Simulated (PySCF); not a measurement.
# RPA/STO-6G run of SeSi (SMILES [Si][Se])

Aim: the energy change on altering one bond length of SeSi at RPA/STO-6G, from 2 runs. The job is set up through a Python script.

Program for the calculation: PySCF 2.14.0.

### Step 1. The molecule

SeSi has 2 atoms, charge 0, and is taken as a singlet. SMILES: `[Si][Se]`. The coordinates come from a PBE0-D4/def2-TZVP relaxation.

Bond lengths: Si1–Se2 2.062 Å.

### Step 2. The energy at RPA/STO-6G

Contents of run.py:

```python
from pyscf import gto, scf
from pyscf.gw.rpa import RPA

mol = gto.M(
    atom='Si 0.000000 0.000000 0.031440; Se -0.000000 -0.000000 2.093090',
    max_memory=1860,
    charge=0,
    verbose=4,
    basis='sto-6g',
)

mf = scf.RHF(mol)
mf.conv_tol = 1e-10
mf.kernel()
if not mf.converged:
    mf = mf.newton().run(mf.mo_coeff, mf.mo_occ)

rpa = RPA(mf, frozen=14)
rpa.kernel()
e_exx = mf.e_tot
e_final = e_exx + rpa.e_corr
print('Final energy', e_final)
```

Run with:

```sh
$ OMP_NUM_THREADS=1 python run.py
```

The program printed:

```text
PySCF version 2.14.0

[INPUT] num. atoms = 2
[INPUT] num. electrons = 48
[INPUT] charge = 0
[INPUT] spin (= nelec alpha-beta = 2S) = 0
[INPUT] symmetry False subgroup None
[INPUT] Mole.unit = angstrom
[INPUT] Symbol           X                Y                Z      unit          X                Y                Z       unit  Magmom
[INPUT]  1 Si     0.000000000000   0.000000000000   0.031440000000 AA    0.000000000000   0.000000000000   0.059412989356 Bohr   0.0
[INPUT]  2 Se     0.000000000000   0.000000000000   2.093090000000 AA    0.000000000000   0.000000000000   3.955366854066 Bohr   0.0

nuclear repulsion = 122.178038172299
number of shells = 13
number of NR pGTOs = 162
number of NR cGTOs = 27
basis = sto-6g
ecp = {}

[... 37 lines left out ...]
converged SCF energy = -2675.56123185861
[... 9 lines left out ...]
WARN: Even tempered Gaussians are generated as DF auxbasis for  Se Si
[... 11 lines left out ...]
Final energy -2675.635064463338
```

It took 1.7 s on 1 thread of Arm Neoverse V1, shared host; peak memory 0.12 GiB.

### Step 3. The distorted shape, same level

Contents of job.py:

```python
from pyscf import gto
from pyscf.gw.rpa import RPA

system = gto.M(
    atom=[
    ('Si', (0.000000, 0.000000, -0.380910)),
    ('Se', (-0.000000, -0.000000, 2.093090)),
],
    max_memory=1860,
    basis='sto-6g',
    verbose=3,
)

calc0 = system.RHF()
calc0.conv_tol = 1e-10
calc0.kernel()
if not calc0.converged:
    calc0 = calc0.newton().run(calc0.mo_coeff, calc0.mo_occ)

rpa = RPA(calc0, frozen=14)
rpa.kernel()
e_exx = calc0.e_tot
e_tot = e_exx + rpa.e_corr
print(f'total energy: {e_tot:.8f} hartree')
```

Run with:

```sh
$ OMP_NUM_THREADS=1 python job.py
```

The program printed:

```text
converged SCF energy = -2675.46788914604

WARN: Even tempered Gaussians are generated as DF auxbasis for  Si Se

E(RPA) = -2675.55119986024  E_corr = -0.0835749737449429  E_hf = -2675.4676248865
total energy: -2675.55146412 hartree
```

It took 1.7 s on 1 thread of Arm Neoverse V1, shared host; peak memory 0.12 GiB.

### Step 4. What came out

At RPA/STO-6G, 14 core orbitals frozen:

| quantity | value |
| --- | --- |
| first shape: total energy | -2675.63506 Eh |
| first shape: dipole moment (Hartree–Fock density) | 3.62 D |
| first shape: HOMO energy (Hartree–Fock orbitals) | -6.50 eV |
| first shape: LUMO energy (Hartree–Fock orbitals) | 5.44 eV |
| first shape: HOMO–LUMO gap (Hartree–Fock orbitals) | 11.94 eV |
| first shape: RPA correlation energy (valence) | -73.8 mEh |
| distorted shape: total energy | -2675.55146 Eh |
| distorted shape: dipole moment (Hartree–Fock density) | 5.69 D |
| distorted shape: HOMO energy (Hartree–Fock orbitals) | -4.65 eV |
| distorted shape: LUMO energy (Hartree–Fock orbitals) | 4.22 eV |
| distorted shape: HOMO–LUMO gap (Hartree–Fock orbitals) | 8.87 eV |
| distorted shape: RPA correlation energy (valence) | -83.6 mEh |
| energy change with the Si1–Se2 bond stretched from 2.062 to 2.474 Å | 2.275 eV |

What this shows: With the Si1–Se2 bond stretched from 2.062 to 2.474 Å the energy rises by 2.27 eV (52 kcal/mol). The first shape isn't relaxed at this level, so the change isn't measured from a minimum.
